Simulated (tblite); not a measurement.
# One shape, several levels: SiH3ClO3 (SMILES O[Si](O)(O)Cl)

Aim: a comparison of 3 runs (GFN2-xTB, GFN1-xTB, IPEA1-xTB) of SiH3ClO3. 

The calculation is run with tblite 0.8.0.

13 further runs of the same task are left out: 13 set aside as unsound or not needed.

**1. The structure to begin with**

SiH3ClO3 has 8 atoms, charge 0, and is taken as a singlet. As SMILES, `O[Si](O)(O)Cl`. The Si2–O3 distance was set to 2.907 Å, away from the relaxed value. At this shape a bond of the SMILES string is far longer than usual.

Bond lengths: O1–Si2 1.615 Å, Si2–O4 1.615 Å, Si2–Cl5 2.027 Å, O1–H6 0.953 Å, O3–H7 0.953 Å, O4–H8 0.953 Å. Angles: O1–Si2–O4 109.2°, O1–Si2–Cl5 109.8°, O4–Si2–Cl5 109.8°, Si2–O1–H6 120.7°, Si2–O4–H8 120.8°. A long bond or contact: Si2–O3 2.907 Å.

**2. Energy and forces at GFN2-xTB (run 1)**

Contents of xtb_job.py:

```python
# GFN2-xTB energy and gradient with ASE
import json
import numpy as np
from ase import Atoms
from ase.units import Bohr
from tblite.ase import TBLite
from ase.units import Hartree
from ase.units import Debye

atoms = Atoms(["O", "Si", "O", "O", "Cl", "H", "H", "H"], positions=Bohr * np.array([
    [-3.692149, -0.877479, 2.392677],
    [-2.151304, -1.323096, -0.203391],
    [2.372362, 1.792197, -0.173458],
    [-1.340271, -4.258445, -0.396200],
    [-4.352117, -0.384752, -3.194884],
    [-4.040085, 0.788314, 2.980835],
    [3.681923, 1.523629, -1.380577],
    [-2.541249, -5.567666, -0.104823],
]))
start = atoms.get_positions()

atoms.calc = TBLite(method="GFN2-xTB", accuracy=0.1, spin_polarization=1.0)
print(f"Energy: {atoms.get_potential_energy() / Hartree:.6f} Eh")
print(f"Dipole: {np.linalg.norm(atoms.get_dipole_moment()) / Debye:.4f} D")
print("Charges:", np.round(atoms.get_charges(), 4))
print("Forces (eV/angstrom):")
for a, F in zip(atoms, atoms.get_forces()):
    print(f"{a.symbol:<2} {F[0]:11.6f} {F[1]:11.6f} {F[2]:11.6f}")
json.dump(dict(energy=atoms.get_potential_energy(), forces=atoms.get_forces().tolist(), dipole=atoms.get_dipole_moment().tolist(), charges=atoms.get_charges().tolist(),
               symbols=atoms.get_chemical_symbols(), start=start.tolist(), final=atoms.positions.tolist()), open("results.json", "w"))
```

Command:

```bash
$ python xtb_job.py
```

Standard output:

```text
------------------------------------------------------------
  cycle        total energy    energy error   density error
------------------------------------------------------------
      1     -19.39168999313  -1.9481143E+01   2.4922456E-01
      2     -19.81269696958  -4.2100698E-01   1.3812963E-01
      3     -19.88554161308  -7.2844643E-02   1.1754003E-01
      4     -19.96607733636  -8.0535723E-02   1.1916023E-01
      5     -19.96299195887   3.0853775E-03   9.9625007E-02
      6     -19.98906533988  -2.6073381E-02   6.8329208E-02
      7     -20.02071017183  -3.1644832E-02   2.0147971E-02
      8     -20.02479479319  -4.0846214E-03   5.0392030E-03
      9     -20.02492644680  -1.3165362E-04   4.3294314E-03
     10     -20.02502896593  -1.0251913E-04   1.9996659E-03
     11     -20.02500513980   2.3826129E-05   2.4921062E-03
     12     -20.02504943378  -4.4293973E-05   5.6184393E-04
     13     -20.02504229380   7.1399731E-06   1.1789646E-03
     14     -20.02505216302  -9.8692201E-06   2.6923533E-04
     15     -20.02505218399  -2.0968571E-08   2.5339608E-04
     16     -20.02505265208  -4.6808520E-07   6.1799083E-05
     17     -20.02505266023  -8.1556912E-09   5.1471365E-05
     18     -20.02505267775  -1.7517657E-08   1.2453376E-05
     19     -20.02505267673   1.0229080E-09   1.7508939E-05
     20     -20.02505267882  -2.0933726E-09   3.1091019E-06
     21     -20.02505267889  -6.8503425E-11   1.7149008E-07
------------------------------------------------------------

 total:                                   0.032 sec
Energy: -20.025053 Eh
Dipole: 4.8054 D
Charges: [-0.3926  0.6393 -0.6354 -0.3988 -0.1372  0.3447  0.2338  0.3461]
Forces (eV/angstrom):
O     0.515196    0.099212   -0.327409
Si    1.068018    0.333016   -0.379983
O    -2.004340   -0.967258    0.327444
O     0.215315    0.863401   -0.047479
Cl    0.543828    0.108920    0.340130
H    -0.047905    0.138519    0.163948
H    -0.162854   -0.330355   -0.206189
H    -0.127258   -0.245455    0.129538
```

Wall time 0.39 s (1 thread of Intel Xeon at 2.50GHz (Skylake/Cascade Lake), shared host).

**3. Energy and forces at GFN1-xTB (run 2)**

Contents of geom.xyz:

```xyz
8

O     -1.953801    -0.464342     1.266150
Si    -1.138421    -0.700152    -0.107630
O      1.255400     0.948390    -0.091790
O     -0.709241    -2.253472    -0.209660
Cl    -2.303041    -0.203602    -1.690660
H     -2.137921     0.417158     1.577390
H      1.948390     0.806270    -0.730570
H     -1.344771    -2.946282    -0.055470
```

Contents of calc.py:

```python
import json
import numpy as np
from tblite.interface import Calculator
from tblite.interface import symbols_to_numbers

symbols = list(map(str, np.loadtxt("geom.xyz", skiprows=2, usecols=0, dtype=str, ndmin=1)))
numbers = np.array(symbols_to_numbers(symbols))
positions = np.loadtxt("geom.xyz", skiprows=2, usecols=(1, 2, 3), ndmin=2) / 0.52917721

tb = Calculator("GFN1-xTB", numbers, positions, charge=0, uhf=0)
tb.set("accuracy", 0.1)
wfn = tb.singlepoint()

print(f"total energy: {wfn.get('energy') * 27.211386:.8f} eV")
eps = np.atleast_2d(wfn.get("orbital-energies")) * 27.211386
occ = np.atleast_2d(wfn.get("orbital-occupations"))
filled = occ.sum(axis=0) if eps.shape[0] == 1 else occ[0]
homo = np.nonzero(filled > 0.5)[0].max()
print("  MO   occupation   energy/eV")
for i in range(max(0, homo - 4), min(eps.shape[1], homo + 5)):
    print(f"{i + 1:4d} {filled[i]:10.4f} {eps[0, i]:12.4f}")
mu = wfn.get("dipole") * 2.541746
print(f"|mu|: {np.linalg.norm(mu):.4f} D, components " + " ".join(f"{c:.4f}" for c in mu))
q = wfn.get("charges")
g = wfn.get("gradient")
print("atom     charge      dE/dx        dE/dy        dE/dz   (Eh/bohr)")
for i, s in enumerate(symbols):
    print(f"{s:<2}{i + 1:<3} {q[i]:9.4f} {g[i, 0]:12.7f} {g[i, 1]:12.7f} {g[i, 2]:12.7f}")
print(f"gradient norm {np.linalg.norm(g):.6f} Eh/bohr")
out = {k: np.asarray(wfn.get(k)).tolist() for k in ("energy", "gradient", "charges", "dipole", "orbital-energies", "orbital-occupations")}
out.update(symbols=symbols, positions=(positions * 0.529177210903).tolist())
json.dump(out, open("results.json", "w"))
```

Command:

```bash
$ python calc.py
```

Standard output:

```text
------------------------------------------------------------
  cycle        total energy    energy error   density error
------------------------------------------------------------
      1     -21.41034610583  -2.1517299E+01   7.6237731E-01
      2     -21.84312849025  -4.3278238E-01   3.4223245E-01
      3     -21.75015912874   9.2969362E-02   2.5316426E-01
      4     -21.68800203548   6.2157093E-02   2.3651632E-01
      5     -21.91541627829  -2.2741424E-01   4.3486745E-02
      6     -21.90233643435   1.3079844E-02   5.9362211E-02
      7     -21.91656471041  -1.4228276E-02   8.5396006E-03
      8     -21.91656297691   1.7335062E-06   7.6355754E-03
      9     -21.91678509915  -2.2212224E-04   2.7767982E-03
     10     -21.91681274610  -2.7646947E-05   2.3717711E-04
     11     -21.91681284760  -1.0150531E-07   2.1852063E-05
     12     -21.91681284662   9.8656017E-10   2.3107817E-05
     13     -21.91681284910  -2.4850344E-09   3.0359511E-06
     14     -21.91681284908   2.5075053E-11   3.4706996E-06
     15     -21.91681284913  -4.9890758E-11   4.7591851E-07
------------------------------------------------------------

 total:                                   0.017 sec
total energy: -596.38685433 eV
  MO   occupation   energy/eV
  12     2.0000     -13.2874
  13     2.0000     -13.1392
  14     2.0000     -12.8526
  15     2.0000     -11.0729
  16     2.0000     -10.6049
  17     0.0000      -8.7919
  18     0.0000      -4.2406
  19     0.0000      -3.9468
  20     0.0000      -3.6038
|mu|: 5.2063 D, components -4.4611 -2.6768 -0.1975
atom     charge      dE/dx        dE/dy        dE/dz   (Eh/bohr)
O 1     -0.4779   -0.0118653   -0.0153564    0.0024697
Si2      0.6423   -0.0286235   -0.0119786    0.0132050
O 3     -0.7102    0.0516847    0.0231446   -0.0111118
O 4     -0.4792    0.0016287   -0.0079928   -0.0008642
Cl5     -0.0271   -0.0104687   -0.0058175   -0.0019940
H 6      0.3812    0.0043233    0.0007951   -0.0092581
H 7      0.2902    0.0001433    0.0085400    0.0081172
H 8      0.3806   -0.0068225    0.0086655   -0.0005639
gradient norm 0.073694 Eh/bohr
```

It took 0.39 s on 1 thread of Intel Xeon at 2.50GHz (Skylake/Cascade Lake), shared host.

**4. Energy and forces at IPEA1-xTB (run 3)**

Contents of job.py:

```python
import json
import numpy as np
from tblite.interface import Calculator
from tblite.interface import symbols_to_numbers

geometry = """
O     -1.953801    -0.464342     1.266150
Si    -1.138421    -0.700152    -0.107630
O      1.255400     0.948390    -0.091790
O     -0.709241    -2.253472    -0.209660
Cl    -2.303041    -0.203602    -1.690660
H     -2.137921     0.417158     1.577390
H      1.948390     0.806270    -0.730570
H     -1.344771    -2.946282    -0.055470
"""
lines = [l.split() for l in geometry.strip().splitlines()]
symbols = [l[0] for l in lines]
numbers = np.array(symbols_to_numbers(symbols))
positions = np.array([l[1:4] for l in lines], float) / 0.5291772

xtb = Calculator("IPEA1-xTB", numbers, positions, charge=0, uhf=0)
xtb.set("verbosity", 0)
xtb.set("accuracy", 0.1)
xtb.add("spin-polarization", 1.0)
wfn = xtb.singlepoint()

print(f"Total energy: {wfn.get('energy') * 27.211386:.8f} eV")
eps = np.atleast_2d(wfn.get("orbital-energies")) * 27.211386
occ = np.atleast_2d(wfn.get("orbital-occupations"))
filled = occ.sum(axis=0) if eps.shape[0] == 1 else occ[0]
homo = np.nonzero(filled > 0.5)[0].max()
print("  MO   occupation   energy/eV")
for i in range(max(0, homo - 4), min(eps.shape[1], homo + 5)):
    print(f"{i + 1:4d} {filled[i]:10.4f} {eps[0, i]:12.4f}")
mu = wfn.get("dipole") * 2.541746
print(f"|mu|: {np.linalg.norm(mu):.4f} D, components " + " ".join(f"{c:.4f}" for c in mu))
q = wfn.get("charges")
g = wfn.get("gradient")
print("atom     charge      dE/dx        dE/dy        dE/dz   (Eh/bohr)")
for i, s in enumerate(symbols):
    print(f"{s:<2}{i + 1:<3} {q[i]:9.4f} {g[i, 0]:12.7f} {g[i, 1]:12.7f} {g[i, 2]:12.7f}")
print(f"gradient norm {np.linalg.norm(g):.6f} Eh/bohr")
out = {k: np.asarray(wfn.get(k)).tolist() for k in ("energy", "gradient", "charges", "dipole", "orbital-energies", "orbital-occupations")}
out.update(symbols=symbols, positions=(positions * 0.529177210903).tolist())
json.dump(out, open("results.json", "w"))
```

Command:

```bash
$ python job.py
```

Standard output:

```text
Total energy: -605.26679125 eV
  MO   occupation   energy/eV
  12     1.0000     -13.9432
  13     1.0000     -13.3621
  14     1.0000     -13.2300
  15     1.0000     -11.4663
  16     1.0000     -10.8350
  17     0.0000      -9.1698
  18     0.0000      -5.6796
  19     0.0000      -5.0533
  20     0.0000      -3.9312
|mu|: 3.6164 D, components -2.5769 -2.2838 1.1055
atom     charge      dE/dx        dE/dy        dE/dz   (Eh/bohr)
O 1     -0.2816   -0.0356290   -0.0189978    0.0331429
Si2      0.4286   -0.0163085    0.0146196   -0.0021568
O 3     -0.4490    0.0596665    0.0264781   -0.0151979
O 4     -0.2966    0.0109269   -0.0453494   -0.0033848
Cl5     -0.0899   -0.0195149   -0.0040004   -0.0117866
H 6      0.2567    0.0098092    0.0019124   -0.0133707
H 7      0.1739    0.0002881    0.0116945    0.0115520
H 8      0.2579   -0.0092383    0.0136430    0.0012019
gradient norm 0.106068 Eh/bohr
```

Run time: 0.35 s. Hardware: 1 thread of Intel Xeon at 2.50GHz (Skylake/Cascade Lake), shared host.

**5. All runs side by side**

```
run      level  spin polarization  energy (Eh)  dipole moment (D)  largest force (eV/Å)  wall time
  1   GFN2-xTB                  1   -20.025053               4.81                 2.249     0.39 s
  2   GFN1-xTB                  –   -21.916813               5.21                 2.968     0.39 s
  3  IPEA1-xTB                  1   -22.243145               3.62                 3.446     0.35 s
```

**6. Results**

```
                       quantity         value
            run 3: total energy  -22.24314 Eh
           run 3: dipole moment        3.62 D
             run 3: HOMO energy     -10.83 eV
             run 3: LUMO energy      -9.17 eV
           run 3: HOMO–LUMO gap       1.67 eV
run 3: largest force on an atom    3.446 eV/Å
```

In words: The dipole moment (its size) runs from 3.62 D (IPEA1-xTB) to 5.21 D (GFN1-xTB). Force-field and semi-empirical energies have zeros of their own, so their totals don't compare. All runs together took 1.1 s, the longest 0.39 s.
